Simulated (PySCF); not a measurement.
# SnCl2 (SMILES [Cl][Sn][Cl]): levels of theory compared

We compute a comparison of 6 runs (B3LYP/STO-6G, BCCD(T)/STO-6G, NEVPT2(2,2)/STO-6G, QCISD(T)/STO-6G, CCSD(T)/STO-6G, UCCSD(T)/STO-6G) of SnCl2. Input form: a Python script.

The calculation is run with PySCF 2.14.0.

6 further runs of the same task are left out: 2 that didn't finish, 4 set aside as unsound or not needed.

**1. Starting point**

SnCl2: 3 atoms, total charge 0, spin state singlet. SMILES: `[Cl][Sn][Cl]`. One bond was lengthened or shortened from a relaxed shape.

Bond lengths: Sn1–Cl2 2.853 Å, Sn1–Cl3 2.377 Å. Angles: Cl2–Sn1–Cl3 99.5°.

**2. The energy at B3LYP/STO-6G (run 1)**

run.py reads:

```python
from pyscf import gto, dft

system = gto.Mole()
system.atom = 'Sn -0.356613 -0.004788 -1.332680; Cl 1.812600 -0.019020 0.521020; Cl -2.179033 0.028552 0.193780'
system.charge = 0
system.spin = 0
system.max_memory = 1860
system.verbose = 3
system.basis = 'sto-6g'
system.build()

mf = dft.RKS(system, xc='b3lyp')
mf.conv_tol = 1e-10
mf.grids.level = 5
mf.kernel()
if not mf.converged:
    mf = mf.newton().run(mf.mo_coeff, mf.mo_occ)

etot = mf.e_tot
print('E(%s) = %.9f' % ('B3LYP', etot))
```

The run is started by

```sh
$ OMP_NUM_THREADS=1 python run.py
```

What it wrote:

```text
converged SCF energy = -6913.7677152459
E(B3LYP) = -6913.767715246
```

Run time: 11 s. Hardware: 1 thread of Intel Xeon Platinum 8375C at 2.90GHz (Ice Lake), shared host; peak memory 0.31 GiB.

**3. The energy at BCCD(T)/STO-6G (run 2)**

input.py reads:

```python
from pyscf import gto, cc
from pyscf.cc.bccd import bccd_kernel_

mol = gto.Mole()
mol.atom = '''
Sn      -0.356613      -0.004788      -1.332680
Cl       1.812600      -0.019020       0.521020
Cl      -2.179033       0.028552       0.193780
'''
mol.verbose = 3
mol.basis = 'sto-6g'
mol.max_memory = 1860
mol.build()

mf = mol.RHF()
mf.conv_tol = 1e-10
mf.kernel()
if not mf.converged:
    mf = mf.newton().run(mf.mo_coeff, mf.mo_occ)

mycc = cc.CCSD(mf, frozen=28).run()
mycc = bccd_kernel_(mycc, diis=True)
e_t = mycc.ccsd_t()
etot = mycc.e_tot + e_t
print('E = %.10f Eh' % etot)
```

The run is started by

```sh
$ OMP_NUM_THREADS=1 python input.py
```

What it wrote:

```text
converged SCF energy = -6910.37078693691
E(CCSD) = -6910.422268112106  E_corr = -0.05148117519759214
BCCD loop starts.

[... 24 lines left out ...]
CCSD converged
[... 25 lines left out ...]
CCSD converged
[... 22 lines left out ...]
CCSD converged
[... 3 lines left out ...]
******** <class 'pyscf.cc.ccsd.CCSD'> ********
CC2 = 0
CCSD nocc = 14, nmo = 17
frozen orbitals 28
max_cycle = 50
direct = 0
conv_tol = 1e-07
conv_tol_normt = 1e-05
diis_space = 6
diis_start_cycle = 0
diis_start_energy_diff = 1e+09
Init E_corr(CCSD) = -0.0542848519250252
cycle = 1  E_corr(CCSD) = -0.0542851425375676  dE = -2.90612542e-07  norm(t1,t2) = 1.52375e-05
cycle = 2  E_corr(CCSD) = -0.0542850190691652  dE = 1.23468402e-07  norm(t1,t2) = 3.72899e-06
cycle = 3  E_corr(CCSD) = -0.0542850357853686  dE = -1.67162034e-08  norm(t1,t2) = 2.05252e-06
CCSD converged
E(CCSD) = -6910.421707184137  E_corr = -0.05428503578536861
BCC iter:    3  E:   -6910.421707184137  dE:    3.606e-08  |t1|:    2.008e-06
CCSD(T) correction = -0.00268086135827131
E = -6910.4243880455 Eh
```

It took 4.2 s on 1 thread of Intel Xeon Platinum 8375C at 2.90GHz (Ice Lake), shared host; peak memory 0.13 GiB.

Runs 3 to 5 aren't shown in full; the table further down has their settings and results.

**4. A single-point energy at UCCSD(T)/STO-6G (run 6)**

start.xyz reads:

```xyz
3
Cl2Sn
Sn    -0.356613    -0.004788    -1.332680
Cl     1.812600    -0.019020     0.521020
Cl    -2.179033     0.028552     0.193780
```

input.py reads:

```python
from pyscf import gto, cc

molecule = gto.M(
    atom='start.xyz',
    charge=0,
    max_memory=1860,
    verbose=3,
    basis='sto-6g',
)

mf = molecule.UHF()
mf.conv_tol = 1e-10
mf.kernel()
if not mf.converged:
    mf = mf.newton().run(mf.mo_coeff, mf.mo_occ)
for _ in range(3):
    mo, _, stable, _ = mf.stability(return_status=True)
    if stable:
        break
    mf.kernel(mf.make_rdm1(mo, mf.mo_occ))

mycc = cc.CCSD(mf, frozen=28)
mycc.kernel()
e_t = mycc.ccsd_t()
e_tot = mycc.e_tot + e_t
print(f'total energy: {e_tot:.8f} hartree')
```

The run is started by

```sh
$ OMP_NUM_THREADS=1 python input.py
```

What it wrote:

```text
converged SCF energy = -6910.37078693692  <S^2> = 5.6672889e-11  2S+1 = 1
<class 'pyscf.scf.uhf.UHF'> wavefunction has an internal instability
converged SCF energy = -6910.3718741688  <S^2> = 0.21684672  2S+1 = 1.3665237
<class 'pyscf.scf.uhf.UHF'> wavefunction is stable in the internal stability analysis
E(UCCSD) = -6910.422260299432  E_corr = -0.05038613063166012
UCCSD(T) correction = -0.00210958399956011
total energy: -6910.42436988 hartree
```

Run time: 4.5 s. Hardware: 1 thread of Intel Xeon Platinum 8375C at 2.90GHz (Ice Lake), shared host; peak memory 0.13 GiB.

**5. Overview of the runs**

```
run               level  integration grid  frozen core orbitals   energy (Eh)  dipole moment (D) of the reference  HOMO energy (eV)  LUMO energy (eV)  wall time
  1        B3LYP/STO-6G                 5                     –  -6913.767715                                4.54             -4.83             -1.53       11 s
  2      BCCD(T)/STO-6G                 –                    28  -6910.424388                                   –                 –                 –      4.2 s
  3  NEVPT2(2,2)/STO-6G                 –                     –  -6910.410717                                5.48             -7.19              1.89        6 s
  4     QCISD(T)/STO-6G                 –                    28  -6910.424860                                5.48             -7.19              1.89      3.9 s
  5      CCSD(T)/STO-6G                 –                    28  -6910.424401                                5.48             -7.19              1.89      3.6 s
  6     UCCSD(T)/STO-6G                 –                    28  -6910.424370                                5.70             -7.36              2.15      4.5 s
```

**6. Outcome**

| quantity | value |
| --- | --- |
| run 6: total energy | -6910.42437 Eh |
| run 6: dipole moment (Hartree–Fock density) | 5.70 D |
| run 6: HOMO energy (Hartree–Fock orbitals) | -7.36 eV |
| run 6: LUMO energy (Hartree–Fock orbitals) | 2.15 eV |
| run 6: HOMO–LUMO gap (Hartree–Fock orbitals) | 9.51 eV |
| run 6: correlation energy (28 core orbitals frozen) | -52.5 mEh |
| run 6: (T) correction | -2.11 mEh |
| run 6: ⟨S²⟩ of the reference determinant | 0.217 |
| run 6: T1 diagnostic | 0.041 |

In runs 1, 2, 3, 4, 5, 6 the basis is minimal, so the values are rough. In runs 1, 2, 3, 4, 5, 6 relativity is left out where basis or elements ask for it. Spin contamination of the reference: run 6 ⟨S²⟩ = 0.22. All runs together took 33 s, the longest 11 s.
